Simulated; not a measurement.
# RuRh2: from a guess to a relaxed structure, part 3 of 4

Where does this trial cell of RuRh2 go when cell and atoms are let free, and does the end survive a random kick?

DFT PBE, scalar-relativistic, plane waves, PAW. Earlier steps stand in the parts before.

## Step 5: Final relaxation

The end of the coarse run is made exact in the group found at a tolerance of 0.06 Å and reduced to its primitive cell.

The input, input.yaml:

```yaml
crystal:
  lattice:
    - [4.3066291012, 0.0, 0.0]
    - [-2.1533145506, 3.7296502063, 0.0]
    - [0.0, 0.0, 2.669266874]
  atoms:
    - { symbol: Ru, position: [0.0, 0.0, 0.0] }
    - { symbol: Rh, position: [0.3333333333, 0.6666666667, 0.5] }
    - { symbol: Rh, position: [0.6666666667, 0.3333333333, 0.5] }
basis:
  ecutwfc: 420
kpoints:
  mp_grid: { grid: [12, 12, 18] }
hamiltonian:
  xc: pbe
scf:
  occupations: { method: gaussian, width: 0.1 }
output:
  forces: true
  stress: true
  eigenvalues: true
relax:
  adjacent_minimum: "off"
  f_tol: 0.01
  max_steps: 80
  cell: { stress_tol: 0.05 }
```

The run is started by

```console
dft run input.yaml --threads 1 --pin off --max-ram 2560MiB --backend cpu --events-out ev --progress --plain --runs-dir out
```

Standard output:

```text
Warning: RAYON_NUM_THREADS=1 ignored (pool sized by the plan → 1); use --threads N
Engine: dft, aarch64-unknown-linux-gnu
Pseudopotentials: kind: paw
Pseudopotential: Ru, paw, valence charge 16, recommended cutoff 420 eV (normal), Ru.paw
Pseudopotential: Rh, paw, valence charge 17, recommended cutoff 420 eV (normal), Rh.paw
Functional definition: PBE
  parameter kappa = 0.804
  parameter beta = 0.06672455060314922
  exchange = pbe_x(kappa = kappa, mu = beta*pi^2/3)
  correlation = pbe_c(beta = beta)
Crystal: 3 atoms, lattice volume = 42.874 Å³
Basis set: ecut = 420 eV, 867 PW (Γ), exchange–correlation on 60×60×36 points (8 copies of the dense FFT grid, shifted against one another)
Bands: 30, of which v1, the nominal top of the filled ones, is band 25 counted from 1 (24 counted from 0)
Symmetry: 24 space group operations
Space group: P6/mmm (ITA 191), of the structure as read, at distance tolerance 3.5e-5 Å
k-points: 190 of 2592
Non-local potential: Ru, projectors of the file, l = 0: 3, l = 1: 2, l = 2: 2, l = 3: 1
Non-local potential: Rh, projectors of the file, l = 0: 3, l = 1: 2, l = 2: 2, l = 3: 1
PAW form: soft (Blöchl's): semilocal exchange-correlation on the pseudo side does not see the compensation charge
PAW one-centre angular grid: Ru, 590 points (default); XC on 64 Gauss nodes
PAW one-centre angular grid: Rh, 590 points (default); XC on 64 Gauss nodes
Initial density: superposition of atomic densities (neutral atoms: chi_scale 0, normalization atom), corrected by the library's trained network
Initial wavefunctions: pseudopotential atomic-orbital guess
Functional: x = pbe(κ = 0.804, μ = 0.2195149727645171), c = pbe(β = 0.06672455060314922)
SCF iter   1: F=—  HF=-18683.737470 eV  |F-HF|=—  |Δ(HF+E_count)|=         —  Δρ=6.65e-3  dr2=1.01e-2  ethr=1.77e-3  ⟨swp⟩=4.4  Hψ=19113  notcnv=0
preconditioner: auto → none  [metal: Δε(μ)=0.003 eV  Ē_g=5.338 eV  σ=0.100 eV  W_gap=0.02  n_scr=8 (ndim 8)  ℏωp=28.9 eV  f_vac=0.000  D(μ)=4.26/eV (n_scr^D=56)  sad-step TF]
SCF iter   2: F=—  HF=-18683.742246 eV  |F-HF|=—  |Δ(HF+E_count)|=   4.78e-3  Δρ=4.34e-3  dr2=7.72e-3  ethr=2.01e-5  ⟨swp⟩=2.1  Hψ=11354  notcnv=0
SCF iter   3: F=—  HF=-18683.743034 eV  |F-HF|=—  |Δ(HF+E_count)|=   7.88e-4  Δρ=8.31e-4  dr2=3.57e-4  ethr=1.54e-5  ⟨swp⟩=1.0  Hψ=5751  notcnv=0
SCF iter   4: F=—  HF=-18683.742981 eV  |F-HF|=—  |Δ(HF+E_count)|=   5.29e-5  Δρ=5.29e-4  dr2=7.21e-5  ethr=7.15e-7  ⟨swp⟩=2.0  Hψ=10128  notcnv=0
SCF iter   5: F=—  HF=-18683.742917 eV  |F-HF|=—  |Δ(HF+E_count)|=   6.39e-5  Δρ=8.73e-5  dr2=9.45e-7  ethr=1.44e-7  ⟨swp⟩=2.2  Hψ=8898  notcnv=0
SCF iter   6: F=-18683.742917 eV  HF=-18683.742917 eV  |F-HF|=4.60e-8  |Δ(HF+E_count)|=   1.93e-8  Δρ=1.79e-5  dr2=7.47e-8  ethr=2.00e-10  ⟨swp⟩=6.3  Hψ=24711  notcnv=0
SCF 1 converged in 6 iterations: F = -18683.742917 eV  dr2 = 7.47e-8
relax step   1: F+E_penalty+E_count = -18683.74291743 eV  Δ(F+E_penalty+E_count) = +0.000e0 eV  max|allowed force component| = 5.127e-17 eV/Å  Δτ_max = 0.0000 Å  P = -0.490 GPa  Ω = 42.874 Å³  (6 SCF iters, dr2 threshold 1.00e-7 eV, accepted)
Crystal: 3 atoms, lattice volume = 42.616 Å³
Basis set: ecut = 420 eV, 855 PW (Γ), exchange–correlation on 60×60×36 points (8 copies of the dense FFT grid, shifted against one another)
Initial density: handed on by an earlier stage of this run
Initial wavefunctions: those handed on with the density
iter 1 solved again at ethr=1.55e-6 eV; its pass at ethr=3.10e-3 eV (dr2=7.75e-4 eV) is discarded
SCF iter   1: F=—  HF=-18683.746455 eV  |F-HF|=—  |Δ(HF+E_count)|=         —  Δρ=1.61e-3  dr2=5.59e-4  ethr=1.55e-6  ⟨swp⟩=2.0  Hψ=30321  notcnv=0
preconditioner: auto → none  [metal: Δε(μ)=0.002 eV  Ē_g=5.374 eV  σ=0.100 eV  W_gap=0.01  n_scr=8 (ndim 8)  ℏωp=29.0 eV  f_vac=0.000  D(μ)=4.06/eV (n_scr^D=56)]
SCF iter   2: F=—  HF=-18683.746398 eV  |F-HF|=—  |Δ(HF+E_count)|=   5.66e-5  Δρ=5.67e-4  dr2=5.10e-5  ethr=1.12e-6  ⟨swp⟩=2.2  Hψ=9365  notcnv=0
SCF iter   3: F=—  HF=-18683.746398 eV  |F-HF|=—  |Δ(HF+E_count)|=   1.72e-8  Δρ=1.49e-4  dr2=3.46e-6  ethr=1.02e-7  ⟨swp⟩=1.0  Hψ=5700  notcnv=0
iter 4 did not close the SCF: its close was put off for the readings that it lacked (scf_convergence_deferred on its scf_iter line)
SCF iter   4: F=-18683.746400 eV  HF=-18683.746400 eV  |F-HF|=1.50e-8  |Δ(HF+E_count)|=   1.21e-6  Δρ=2.54e-5  dr2=1.06e-7  ethr=6.92e-9  ⟨swp⟩=2.6  Hψ=10093  notcnv=0
iter 5 did not close the SCF: its close was put off for the readings that it lacked (scf_convergence_deferred on its scf_iter line)
SCF iter   5: F=-18683.746400 eV  HF=-18683.746400 eV  |F-HF|=2.74e-9  |Δ(HF+E_count)|=   3.41e-8  Δρ=6.05e-6  dr2=6.62e-9  ethr=2.13e-10  ⟨swp⟩=1.8  Hψ=7539  notcnv=0
SCF iter   6: F=-18683.746400 eV  HF=-18683.746400 eV  |F-HF|=3.64e-12  |Δ(HF+E_count)|=   1.04e-9  Δρ=5.61e-7  dr2=4.19e-11  ethr=1.32e-11  ⟨swp⟩=1.9  Hψ=15113  notcnv=0
SCF 2 converged in 6 iterations: F = -18683.746400 eV  dr2 = 4.19e-11
relax step   2: F+E_penalty+E_count = -18683.74639967 eV  Δ(F+E_penalty+E_count) = -3.482e-3 eV  max|allowed force component| = 1.540e-17 eV/Å  Δτ_max = 0.0000 Å  P = +0.869 GPa  Ω = 42.616 Å³  energy of the carried Pulay correction = +1.246e-4 eV  (6 SCF iters, dr2 threshold 3.00e-7 eV, accepted)
Crystal: 3 atoms, lattice volume = 42.802 Å³
Basis set: ecut = 420 eV, 903 PW (Γ), exchange–correlation on 60×60×36 points (8 copies of the dense FFT grid, shifted against one another)
iter 1 solved again at ethr=5.20e-7 eV; its pass at ethr=3.10e-3 eV (dr2=2.60e-4 eV) is discarded
SCF iter   1: F=—  HF=-18683.747666 eV  |F-HF|=—  |Δ(HF+E_count)|=         —  Δρ=6.58e-4  dr2=1.71e-4  ethr=5.20e-7  ⟨swp⟩=2.7  Hψ=26652  notcnv=0
preconditioner: auto → none  [metal: Δε(μ)=0.008 eV  Ē_g=5.346 eV  σ=0.100 eV  W_gap=0.04  n_scr=8 (ndim 8)  ℏωp=28.9 eV  f_vac=0.000  D(μ)=4.16/eV (n_scr^D=56)]
SCF iter   2: F=—  HF=-18683.747628 eV  |F-HF|=—  |Δ(HF+E_count)|=   3.74e-5  Δρ=2.29e-4  dr2=1.52e-5  ethr=3.42e-7  ⟨swp⟩=2.4  Hψ=8647  notcnv=0
SCF iter   3: F=—  HF=-18683.747629 eV  |F-HF|=—  |Δ(HF+E_count)|=   1.70e-7  Δρ=6.43e-5  dr2=1.20e-6  ethr=3.03e-8  ⟨swp⟩=1.3  Hψ=6435  notcnv=0
iter 4 did not close the SCF: its close was put off for the readings that it lacked (scf_convergence_deferred on its scf_iter line)
SCF iter   4: F=-18683.747629 eV  HF=-18683.747629 eV  |F-HF|=2.86e-9  |Δ(HF+E_count)|=   1.05e-7  Δρ=1.10e-5  dr2=1.40e-8  ethr=2.40e-9  ⟨swp⟩=2.5  Hψ=9052  notcnv=0
iter 5 did not close the SCF: its close was put off for the readings that it lacked (scf_convergence_deferred on its scf_iter line)
SCF iter   5: F=-18683.747629 eV  HF=-18683.747629 eV  |F-HF|=6.40e-10  |Δ(HF+E_count)|=   6.74e-9  Δρ=2.47e-6  dr2=1.28e-9  ethr=2.79e-11  ⟨swp⟩=2.1  Hψ=9589  notcnv=0
SCF iter   6: F=-18683.747629 eV  HF=-18683.747629 eV  |F-HF|=7.28e-12  |Δ(HF+E_count)|=  1.31e-10  Δρ=3.59e-7  dr2=2.33e-11  ethr=2.56e-12  ⟨swp⟩=1.0  Hψ=16217  notcnv=0
SCF 3 converged in 6 iterations: F = -18683.747629 eV  dr2 = 2.33e-11
relax step   3: F+E_penalty+E_count = -18683.74762869 eV  Δ(F+E_penalty+E_count) = -1.229e-3 eV  max|allowed force component| = 4.626e-18 eV/Å  Δτ_max = 0.0000 Å  P = -0.229 GPa  Ω = 42.802 Å³  energy of the carried Pulay correction = +1.857e-5 eV  (6 SCF iters, dr2 threshold 3.00e-7 eV, accepted)
Crystal: 3 atoms, lattice volume = 42.762 Å³
iter 1 solved again at ethr=6.88e-9 eV; its pass at ethr=3.10e-3 eV (dr2=3.44e-6 eV) is discarded
SCF iter   1: F=—  HF=-18683.747698 eV  |F-HF|=—  |Δ(HF+E_count)|=         —  Δρ=9.22e-5  dr2=4.07e-6  ethr=6.88e-9  ⟨swp⟩=2.0  Hψ=24986  notcnv=0
preconditioner: auto → none  [metal: Δε(μ)=0.007 eV  Ē_g=5.352 eV  σ=0.100 eV  W_gap=0.04  n_scr=8 (ndim 8)  ℏωp=29.0 eV  f_vac=0.000  D(μ)=4.16/eV (n_scr^D=56)]
SCF iter   2: F=—  HF=-18683.747681 eV  |F-HF|=—  |Δ(HF+E_count)|=   1.75e-5  Δρ=3.25e-5  dr2=3.01e-7  ethr=6.88e-9  ⟨swp⟩=2.0  Hψ=8017  notcnv=0
iter 3 did not close the SCF: its close was put off for the readings that it lacked (scf_convergence_deferred on its scf_iter line)
SCF iter   3: F=-18683.747681 eV  HF=-18683.747681 eV  |F-HF|=1.21e-8  |Δ(HF+E_count)|=   1.64e-9  Δρ=1.11e-5  dr2=3.46e-8  ethr=6.02e-10  ⟨swp⟩=1.0  Hψ=5700  notcnv=0
iter 4 did not close the SCF: its close was put off for the readings that it lacked (scf_convergence_deferred on its scf_iter line)
SCF iter   4: F=-18683.747681 eV  HF=-18683.747681 eV  |F-HF|=0.00e0  |Δ(HF+E_count)|=   2.24e-9  Δρ=1.12e-6  dr2=1.80e-10  ethr=6.92e-11  ⟨swp⟩=2.0  Hψ=8489  notcnv=0
iter 5 did not close the SCF: its close was put off for the readings that it lacked (scf_convergence_deferred on its scf_iter line)
SCF iter   5: F=-18683.747681 eV  HF=-18683.747681 eV  |F-HF|=1.82e-11  |Δ(HF+E_count)|=  1.06e-10  Δρ=3.02e-7  dr2=2.28e-11  ethr=1.00e-12  ⟨swp⟩=2.2  Hψ=7424  notcnv=0
SCF iter   6: F=-18683.747681 eV  HF=-18683.747681 eV  |F-HF|=3.64e-12  |Δ(HF+E_count)|=  3.64e-12  Δρ=5.57e-8  dr2=3.83e-13  ethr=1.00e-12  ⟨swp⟩=1.0  Hψ=12164  notcnv=0
SCF 4 converged in 6 iterations: F = -18683.747681 eV  dr2 = 3.83e-13
relax step   4: F+E_penalty+E_count = -18683.74768101 eV  Δ(F+E_penalty+E_count) = -5.232e-5 eV  max|allowed force component| = 2.988e-18 eV/Å  Δτ_max = 0.0000 Å  P = +0.019 GPa  Ω = 42.762 Å³  energy of the carried Pulay correction = +4.437e-5 eV  (6 SCF iters, dr2 threshold 1.31e-7 eV, accepted)
Initial wavefunctions: pseudopotential atomic-orbital guess (no wavefunctions were taken with the density)
iter 1 solved again at ethr=4.08e-8 eV; its pass at ethr=3.10e-3 eV (dr2=2.04e-5 eV) is discarded
SCF iter   1: F=—  HF=-18683.747634 eV  |F-HF|=—  |Δ(HF+E_count)|=         —  Δρ=1.05e-4  dr2=1.32e-7  ethr=4.08e-8  ⟨swp⟩=3.0  Hψ=36660  notcnv=0
SCF iter   2: F=—  HF=-18683.747624 eV  |F-HF|=—  |Δ(HF+E_count)|=   9.95e-6  Δρ=5.18e-5  dr2=2.74e-8  ethr=2.63e-10  ⟨swp⟩=2.1  Hψ=8197  notcnv=0
SCF iter   3: F=—  HF=-18683.747626 eV  |F-HF|=—  |Δ(HF+E_count)|=   2.42e-6  Δρ=6.49e-6  dr2=9.88e-10  ethr=5.47e-11  ⟨swp⟩=1.0  Hψ=5701  notcnv=0
iter 4 did not close the SCF: its close was put off for the readings that it lacked (scf_convergence_deferred on its scf_iter line)
SCF iter   4: F=-18683.747626 eV  HF=-18683.747626 eV  |F-HF|=5.82e-11  |Δ(HF+E_count)|=   3.54e-8  Δρ=3.64e-7  dr2=1.30e-11  ethr=1.98e-12  ⟨swp⟩=2.2  Hψ=8780  notcnv=0
iter 5 did not close the SCF: its close was put off for the readings that it lacked (scf_convergence_deferred on its scf_iter line)
SCF iter   5: F=-18683.747626 eV  HF=-18683.747626 eV  |F-HF|=0.00e0  |Δ(HF+E_count)|=  6.55e-11  Δρ=1.02e-7  dr2=2.26e-12  ethr=1.00e-12  ⟨swp⟩=1.0  Hψ=5700  notcnv=0
iter 6 did not close the SCF: its close was put off for the readings that it lacked (scf_convergence_deferred on its scf_iter line)
SCF iter   6: F=-18683.747626 eV  HF=-18683.747626 eV  |F-HF|=0.00e0  |Δ(HF+E_count)|=    0.00e0  Δρ=2.32e-8  dr2=1.46e-13  ethr=1.00e-12  ⟨swp⟩=1.0  Hψ=5700  notcnv=0
iter 7 did not close the SCF: its close was put off for the readings that it lacked (scf_convergence_deferred on its scf_iter line)
SCF iter   7: F=-18683.747626 eV  HF=-18683.747626 eV  |F-HF|=3.64e-12  |Δ(HF+E_count)|=    0.00e0  Δρ=5.24e-9  dr2=1.18e-14  ethr=1.00e-12  ⟨swp⟩=1.0  Hψ=5700  notcnv=0
SCF iter   8: F=-18683.747626 eV  HF=-18683.747626 eV  |F-HF|=0.00e0  |Δ(HF+E_count)|=    0.00e0  Δρ=1.36e-9  dr2=5.79e-16  ethr=1.00e-12  ⟨swp⟩=2.4  Hψ=17114  notcnv=0
SCF 5 converged in 8 iterations: F = -18683.747626 eV  dr2 = 5.79e-16
relax step   5: F+E_penalty+E_count = -18683.74762641 eV  Δ(F+E_penalty+E_count) = +5.461e-5 eV  max|allowed force component| = 3.373e-18 eV/Å  Δτ_max = 0.0000 Å  P = +0.019 GPa  Ω = 42.762 Å³  stress off target by 2.70e-2 GPa  SCF on the basis re-selected at this cell (its energy is not comparable with the rows above)  (8 SCF iters)
basis re-selected at this cell: Δ(F+E_penalty+E_count) = +5.461e-5 eV, ΔP = +0.000 GPa vs the last step (what re-selecting the basis moved, of the pressure what is left beyond the Pulay correction that the steps carried, after the strain that the cell walked since its last selection, with what the two solves' SCF thresholds leave and, on support functions, any second-order correction that the steps lacked; it is no measure of the basis error at this ecutwfc). This SCF's stress stands 2.70e-2 GPa from its target on what of the cell is left free (relax.cell.stress_tol is 5.00e-2 GPa) and its largest allowed force component is 3.37e-18 eV/Å (relax.f_tol is 1.00e-2 eV/Å): within both
SCF converged after 8 iterations
Free energy (F): -18683.747626 eV
Harris-Foulkes:  -18683.747626 eV  (|F-HF|=0.00e0)
Internal energy: -18683.726819 eV  (E = F + TS)
E sigma→0 (E₀):  -18683.737223 eV
Entropy (-TS):   -0.020808 eV (-6.936 meV/atom)
Fermi energy:    21.751419 eV
--- Per-component energies (eV) ---
  E_band       = -271.889182
  E_kinetic    = 1658.889405
  E_local      = -4558.950201  (includes V_loc(G=0)·N_el)
  E_nonlocal   = 1053.111408
  E_hartree    = 1567.065450
  E_xc         = -633.289539
  E_vxc        = -794.931480  (∫ρ·V_xc dr)
  E_paw        = -10634.773565  (= ΣΔE_a)
  E_vpaw       = -764.140793  (= ΣTr[D̂ρ^β])
  E_aug_tail   = 0.001580  (compensation charges beyond the density's cutoff)
  E_ewald      = -7135.781357
  E_smearing   = -0.020808  (= −TS)
  E_closure    = 0.000000  (closes the sum)
  Σ components = -18683.747626   (vs F -18683.747626, Δ=0.00e0)
--- Forces (eV/Å), atoms counted from 1 ---
  atom   1  Ru     0.00000000    -0.00000000     0.00000000
  atom   2  Rh     0.00000000     0.00000000     0.00000000
  atom   3  Rh    -0.00000000    -0.00000000     0.00000000
  max |Σ_I F_I| component: 1.16e-18 eV/Å
--- Stress (GPa, compression-positive) ---
        0.027024      -0.000000       0.000000
       -0.000000       0.027024      -0.000000
        0.000000      -0.000000       0.002630
  P = ⅓ Tr σ = 0.0189 GPa (0.189 kbar)
--- Band table (eV; the first three rows and the last of 190) ---
  k-point 0: bands = ["-57.1015", "-56.9574", "-51.2876", "-25.2657", "-25.2657", "-24.7390", "-24.7390", "-24.6105", "-24.4958", "-21.2152", "-21.2152", "-20.9806", "13.9411", "15.9906", "18.1338", "18.1978", "18.1978", "18.2236", "18.2236", "18.6945", "19.4609", "19.4609", "20.0675", "20.0675", "20.4584", "20.4584", "22.7822", "22.7822", "30.1654", "30.1654"]
  k-point 1: bands = ["-57.1001", "-56.9560", "-51.2856", "-25.2641", "-25.2641", "-24.7375", "-24.7375", "-24.6248", "-24.5090", "-21.2135", "-21.2135", "-21.0000", "14.0254", "16.0764", "18.1406", "18.1406", "18.1538", "18.1538", "18.2480", "18.7840", "19.3130", "19.3130", "20.2657", "20.2657", "20.4372", "20.4372", "22.7424", "22.7424", "30.2724", "30.2724"]
  k-point 2: bands = ["-57.0960", "-56.9522", "-51.2797", "-25.2596", "-25.2596", "-24.7333", "-24.7333", "-24.6657", "-24.5470", "-21.2087", "-21.2087", "-21.0556", "14.2706", "16.3240", "17.9331", "17.9331", "17.9785", "17.9785", "18.5848", "19.0542", "19.1326", "19.1326", "20.3710", "20.3710", "20.6139", "20.6139", "22.6414", "22.6414", "30.5734", "30.5734"]
  k-point 189: bands = ["-56.9843", "-56.9843", "-51.2193", "-25.2843", "-25.0026", "-25.0026", "-24.9531", "-24.9531", "-24.6235", "-21.5928", "-21.1555", "-21.1555", "15.7416", "17.0770", "17.1886", "17.1886", "17.6719", "17.6719", "18.5747", "18.5747", "19.9374", "19.9374", "20.2676", "22.3870", "22.8151", "22.9281", "22.9281", "24.3872", "27.1606", "27.1606"]
--- Relaxed structure (4 steps of the walk, 4 accepted, 1 SCFs on fresh bases) ---
  F+E_penalty+E_count = -18683.74762641 eV   max|allowed force component| = 3.373e-18 eV/Å   (the final SCF, on the basis selected at the relaxed cell)
  cell:  # Å, volume = 42.7617 Å³
    - [4.319264922487648, 1.0269142899404178e-32, 4.398851457104881e-19]
    - [-2.159632461243824, 3.7405931485493262, -2.1994257285524354e-19]
    - [2.7264266790123697e-19, 3.916835732032789e-34, 2.6467006576756105]
  atoms:
    - { symbol: Ru, position: [-3.0480972339061576e-36, -6.09619446781231e-36, 5.010556880978674e-37] }
    - { symbol: Rh, position: [0.33333333333333337, 0.6666666666666667, 0.49999999999999994] }
    - { symbol: Rh, position: [0.6666666666666667, 0.33333333333333337, 0.49999999999999994] }
```

Run time: 62 s. Hardware: 1 thread of Arm Neoverse V1, shared host; peak memory 0.47 GiB.

Relaxation path:

```
step  E - E(step 1) (eV/cell)  largest force component (eV/Å)  pressure (GPa)  volume (Å³)
   1                   0.0000                          0.0000           -0.49        42.87
   2                  -0.0035                          0.0000            0.87        42.62
   3                  -0.0047                          0.0000           -0.23        42.80
   4                  -0.0048                          0.0000            0.02        42.76
   5                  -0.0047                          0.0000            0.02        42.76
```

Step 1 is the start. Step 5 repeats the geometry before it on a plane-wave basis chosen anew for that cell, so its energy need not be comparable with the rows above.

|  | before | after | change |
| --- | --- | --- | --- |
| a (Å) | 4.307 | 4.319 | +0.3 % |
| b (Å) | 4.307 | 4.319 | +0.3 % |
| c (Å) | 2.669 | 2.647 | -0.8 % |
| volume (Å³/atom) | 14.29 | 14.25 | -0.3 % |
| shortest distance (Å) | 2.486 | 2.494 | +0.3 % |
| space group (0.01 Å) | P6/mmm | P6/mmm | same |

Forces and stress were held to the start's 24 operations: a distortion of lower symmetry was not tested.

## Step 6: Reference for the kick test

The input, input.yaml:

```yaml
crystal:
  lattice:
    - [4.3192649225, 0.0, 0.0]
    - [-2.1596324612, 3.7405931485, 0.0]
    - [0.0, 0.0, 5.2934013154]
  atoms:
    - { symbol: Ru, position: [1.0, 1.0, 0.0] }
    - { symbol: Ru, position: [1.0, 1.0, 0.5] }
    - { symbol: Rh, position: [0.3333333333, 0.6666666667, 0.25] }
    - { symbol: Rh, position: [0.3333333333, 0.6666666667, 0.75] }
    - { symbol: Rh, position: [0.6666666667, 0.3333333333, 0.25] }
    - { symbol: Rh, position: [0.6666666667, 0.3333333333, 0.75] }
basis:
  ecutwfc: 420
kpoints:
  mp_grid: { grid: [6, 6, 4] }
hamiltonian:
  xc: pbe
scf:
  occupations: { method: gaussian, width: 0.2 }
  lower_state_search: "off"
output:
  forces: true
  stress: true
  eigenvalues: true
```

The run is started by

```console
dft run input.yaml --threads 1 --pin off --max-ram 2560MiB --backend cpu --events-out ev --progress --plain --runs-dir out
```

Standard output, cut to the lines that bear on the results:

```text
[...]
SCF converged after 6 iterations
Free energy (F): -37367.582825 eV
[...]
E sigma→0 (E₀):  -37367.500449 eV
Entropy (-TS):   -0.164751 eV (-27.459 meV/atom)
Fermi energy:    21.751371 eV
[...]
--- Forces (eV/Å), atoms counted from 1 ---
  atom   1  Ru    -0.00000000     0.00000000    -0.00000000
  atom   2  Ru    -0.00000000     0.00000000    -0.00000000
  atom   3  Rh    -0.00000000    -0.00000000    -0.00000000
  atom   4  Rh    -0.00000000    -0.00000000    -0.00000000
  atom   5  Rh     0.00000000     0.00000000     0.00000000
  atom   6  Rh     0.00000000     0.00000000     0.00000000
[...]
--- Stress (GPa, compression-positive) ---
        0.222366      -0.000000      -0.000000
       -0.000000       0.222366       0.000000
       -0.000000       0.000000      -0.176910
  P = ⅓ Tr σ = 0.0893 GPa (0.893 kbar)
--- Band table (eV; the first three rows and the last of 21) ---
[...]
```

Wall time 5.1 s (1 thread of Arm Neoverse V1, shared host); peak memory 0.38 GiB.

The cell holds 6 atoms, 2 times the relaxed one.

(Continued in part 4 of 4.)
